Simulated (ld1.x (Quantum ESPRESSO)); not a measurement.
# Pr: generating and testing an RRKJ potential

Task: generate the file, and judge it by its errors in other configurations, its logarithmic derivatives, its ghosts and its cutoff.

Program: ld1.x (Quantum ESPRESSO) 7.5. Reference atom: PBE, scalar-relativistic, spherical and spin-unpolarised. All values are calculated.

## Step 1: Starting point

Typed settings, in words:

```json
{
 "element": "praseodymium (Pr, Z = 59)",
 "type": "norm-conserving RRKJ (Kleinman–Bylander form)",
 "frozen core": "[Kr] 4d10",
 "valence charge": "13",
 "reference configuration": "4f3 5s2 5p6 5d0 6s2 6p0",
 "partial waves": "5p (bound): rc 3.05 bohr; 5d (bound, empty): rc 2.35 bohr; 4f (bound): rc 1.30 bohr; 5s (bound): rc 1.70 bohr",
 "occupied shells without a wave": "6s",
 "local potential": "the s channel",
 "core correction": "Bessel-smoothed model core inside 1.30 bohr"
}
```

The nodes and maxima of the atom's own shells, from an earlier all-electron run, set the scale for the radii.

All-electron outer shells of the reference configuration (PBE, scalar-relativistic, ld1.x):

```
shell  level (eV)  outermost node (bohr)  outermost maximum (bohr)
   4p     -215.23                   0.32                      0.60
   4d     -110.50                   0.30                      0.64
   5s      -39.03                   0.74                      1.35
   5p      -21.47                   0.79                      1.53
   6s       -3.46                   1.81                      3.85
   5d       -2.02                   0.91                      2.28
   4f       -1.25                      –                      0.69
   6p       -1.24                   2.18                      5.13
```

## Step 2: Generation

The input, Pr.in:

```
 &input
   title='Pr', zed=59., rel=1, dft='PBE', iswitch=3,
   config='[Xe] 4f3 5d0 6s2 6p0',
   nld=4, rlderiv=3.30, eminld=-5.0, emaxld=5.0, deld=0.02
 /
 &inputp
   pseudotype=2, tm=.false., rho0=0.001, lloc=0,
   nlcc=.true., new_core_ps=.true., rcore=1.30,
   file_pseudopw='Pr.UPF', file_wfcaegen='ae.wfc', file_wfcncgen='nc.wfc', file_beta='beta', file_chi='chi'
 /
4
5P  2  1   6.00   0.00  3.05  3.05  0.0
5D  3  2   0.00   0.00  2.35  2.35  0.0
4F  4  3   3.00   0.00  1.30  1.30  0.0
5S  1  0   2.00   0.00  1.70  1.70  0.0
 &test
   configts(1)='4f3 5s2 5p6 5d0 6s2 6p0'
 /
```

Run with:

```
$ ld1.x < Pr.in > Pr.out
```

The output, Pr.out (without the banner and most projector matrices):

```text
     Program LD1 v.7.5
     --------------------------- All-electron run ----------------------------

     Pr
     scalar relativistic calculation

     atomic number is 59.00
     dft =PBE   lsd =0 sic =0 latt =0  beta=0.20 tr2=1.0E-14
     Exchange-correlation= PBE
                           (   1   4   3   4   0   0   0)
     mesh =1255 r(mesh) =  99.23220 a.u. xmin = -7.00 dx = 0.01250
     1 Ry =  13.60569312 eV, c = 137.03599908

     n l     nl                  e(Ry)          e(Ha)          e(eV)
     1 0     1S 1( 2.00)     -3073.5350     -1536.7675    -41817.5742
     2 0     2S 1( 2.00)      -494.4535      -247.2267     -6727.3822
     2 1     2P 1( 6.00)      -442.4011      -221.2006     -6019.1736
     3 0     3S 1( 2.00)      -106.6744       -53.3372     -1451.3792
     3 1     3P 1( 6.00)       -90.1906       -45.0953     -1227.1060
     4 0     4S 1( 2.00)       -21.2035       -10.6018      -288.4886
     4 1     4P 1( 6.00)       -15.8194        -7.9097      -215.2338
     3 2     3D 1(10.00)       -67.0594       -33.5297      -912.3895
     5 0     5S 1( 2.00)        -2.8684        -1.4342       -39.0260
     5 1     5P 1( 6.00)        -1.5782        -0.7891       -21.4720
     4 2     4D 1(10.00)        -8.1219        -4.0610      -110.5042
     4 3     4F 1( 3.00)        -0.0919        -0.0459        -1.2501
     5 2     5D 1( 0.00)        -0.1487        -0.0743        -2.0230
     6 0     6S 1( 2.00)        -0.2544        -0.1272        -3.4616
     6 1     6P 1( 0.00)        -0.0915        -0.0457        -1.2446

     final scf error:  9.3E-15 reached in  35 iterations

     Etot =  -18474.668431 Ry,   -9237.334216 Ha, -251360.669225 eV

     Ekin =   19622.613744 Ry,    9811.306872 Ha,  266979.260866 eV
     Encl =  -44822.601616 Ry,  -22411.300808 Ha, -609842.562557 eV
     Eh   =    7156.830563 Ry,    3578.415282 Ha,   97373.640376 eV
     Exc  =    -431.511122 Ry,    -215.755561 Ha,   -5871.007909 eV

     normalization and overlap integrals

     s(1S/1S) =  1.000000  <r> =   0.0241  <r2> =    0.0008  r(max) =   0.0153
     s(2S/2S) =  1.000000  <r> =   0.1031  <r2> =    0.0125  r(max) =   0.0872
     s(2P/2P) =  1.000000  <r> =   0.0905  <r2> =    0.0100  r(max) =   0.0705
     s(3S/3S) =  1.000000  <r> =   0.2723  <r2> =    0.0847  r(max) =   0.2491
     s(3P/3P) =  1.000000  <r> =   0.2704  <r2> =    0.0848  r(max) =   0.2429
     s(4S/4S) =  1.000000  <r> =   0.6225  <r2> =    0.4371  r(max) =   0.5755
     s(4P/4P) =  1.000000  <r> =   0.6594  <r2> =    0.4944  r(max) =   0.6050
     s(3D/3D) =  1.000000  <r> =   0.2475  <r2> =    0.0722  r(max) =   0.2014
     s(5S/5S) =  1.000000  <r> =   1.5077  <r2> =    2.5567  r(max) =   1.3464
     s(5P/5P) =  1.000000  <r> =   1.7670  <r2> =    3.5489  r(max) =   1.5257
     s(4D/4D) =  1.000000  <r> =   0.7272  <r2> =    0.6138  r(max) =   0.6360
     s(4F/4F) =  1.000001  <r> =   1.2101  <r2> =    2.1622  r(max) =   0.6942
     s(5D/5D) =  1.000000  <r> =   3.3279  <r2> =   13.7383  r(max) =   2.2761
     s(6S/6S) =  1.000000  <r> =   4.4989  <r2> =   22.9516  r(max) =   3.8476
     s(6P/6P) =  1.000000  <r> =   6.1811  <r2> =   43.8095  r(max) =   5.1293

     ------------------------ End of All-electron run ------------------------

     --------------------- Generating NC pseudopotential ---------------------

      Generating local pot.: lloc=0, matching radius rcloc =   1.7000

      Computing core charge for nlcc:

       r > 1.31 : true rho core
      Core charge pseudized with two Bessel functions
      Integrated core pseudo-charge :  13.69

      Wfc   5P  rcut= 3.072  Estimated cut-off energy=       19.70 Ry
      This function has    0 nodes for 0 < r <    3.072

      Wfc   5D  rcut= 2.334  Estimated cut-off energy=       42.20 Ry
      This function has    0 nodes for 0 < r <    2.334

      Wfc   4F  rcut= 1.313  Estimated cut-off energy=      171.15 Ry
      This function has    0 nodes for 0 < r <    1.313

     ------------------- End of pseudopotential generation -------------------

     [... the all-electron block is printed once more ...]


     Computing logarithmic derivative in   3.29113

       Warning: n=2, l=1 expected 0 nodes, found 1
       Setting wfc to zero for this iteration
       (This warning will only be printed once per wavefunction)

     Computing logarithmic derivative in   3.29113
     Computing the partial wave expansion
       no projector for channel:   0
     R is outside the sphere for l=    1 j= 0.00
     R is outside the sphere for l=    2 j= 0.00
     R is outside the sphere for l=    3 j= 0.00

     ---------------------- Testing the pseudopotential ----------------------

     Pr
     scalar relativistic calculation

     atomic number is 59.00   valence charge is 13.00
     dft =PBE   lsd =0 sic =0 latt =0  beta=0.20 tr2=1.0E-14
     mesh =1255 r(mesh) =  99.23220 xmin = -7.00 dx = 0.01250

     n l     nl             e AE (Ry)        e PS (Ry)    De AE-PS (Ry)
     4 3     4F   1( 3.00)       -0.09188       -0.09188       -0.00000
     1 0     5S   1( 2.00)       -2.86836       -2.86837        0.00002
     2 1     5P   1( 6.00)       -1.57816       -1.57816       -0.00000
     3 2     5D   1( 0.00)       -0.14869       -0.14869       -0.00000
     2 0     6S   1( 2.00)       -0.25442       -0.25867        0.00425
     3 1     6P   1( 0.00)       -0.09148       -0.09297        0.00149

     eps = 9.4E-15  iter = 15

     Etot =  -18474.668431 Ry,   -9237.334216 Ha, -251360.669225 eV
     Etotps =  -120.874493 Ry,     -60.437247 Ha,   -1644.581260 eV

     Ekin =      68.869297 Ry,      34.434649 Ha,     937.014525 eV
     Encl =    -182.096844 Ry,     -91.048422 Ha,   -2477.553774 eV
     Ehrt =      81.871916 Ry,      40.935958 Ha,    1113.924170 eV
     Ecxc =     -41.665876 Ry,     -20.832938 Ha,    -566.893121 eV
     (Ecc =     -25.317006 Ry,     -12.658503 Ha,    -344.455411 eV)
     Epseu=     -47.852987 Ry,     -23.926494 Ha,    -651.073060 eV

     ---------------------- End of pseudopotential test ----------------------
```

Wall time 2.5 s (1 thread of Intel Xeon 6975P-C, shared host). (Generation and the later configuration tests together.)

Partial waves on a coarse radial grid (AE all-electron, PS pseudo):

```csv
r (bohr),4f AE,4f PS,5p AE,5p PS
0.152,0.1296,0.0113,0.2237,0.0215
0.305,0.5032,0.1445,0.0200,0.0841
0.458,0.7887,0.4959,-0.4094,0.1804
0.610,0.9085,0.8982,-0.3722,0.2987
0.762,0.9141,1.0813,-0.0651,0.4266
0.915,0.8628,0.9959,0.2833,0.5518
1.068,0.7899,0.8273,0.5624,0.6614
1.220,0.7135,0.7151,0.7452,0.7457
1.372,0.6402,0.6402,0.8422,0.7998
1.525,0.5720,0.5720,0.8723,0.8223
1.678,0.5102,0.5102,0.8543,0.8144
1.830,0.4553,0.4553,0.8062,0.7812
1.982,0.4066,0.4066,0.7409,0.7289
2.135,0.3633,0.3633,0.6671,0.6638
2.288,0.3254,0.3254,0.5918,0.5927
2.440,0.2923,0.2923,0.5194,0.5214
2.592,0.2633,0.2633,0.4520,0.4535
2.745,0.2378,0.2378,0.3902,0.3908
2.898,0.2154,0.2154,0.3350,0.3351
3.050,0.1959,0.1959,0.2867,0.2867
3.202,0.1787,0.1787,0.2445,0.2445
3.355,0.1635,0.1635,0.2077,0.2077
3.508,0.1501,0.1501,0.1761,0.1761
3.660,0.1382,0.1382,0.1491,0.1491
3.812,0.1276,0.1276,0.1262,0.1262
3.965,0.1180,0.1180,0.1065,0.1065
```

[end of part 1 of 2]
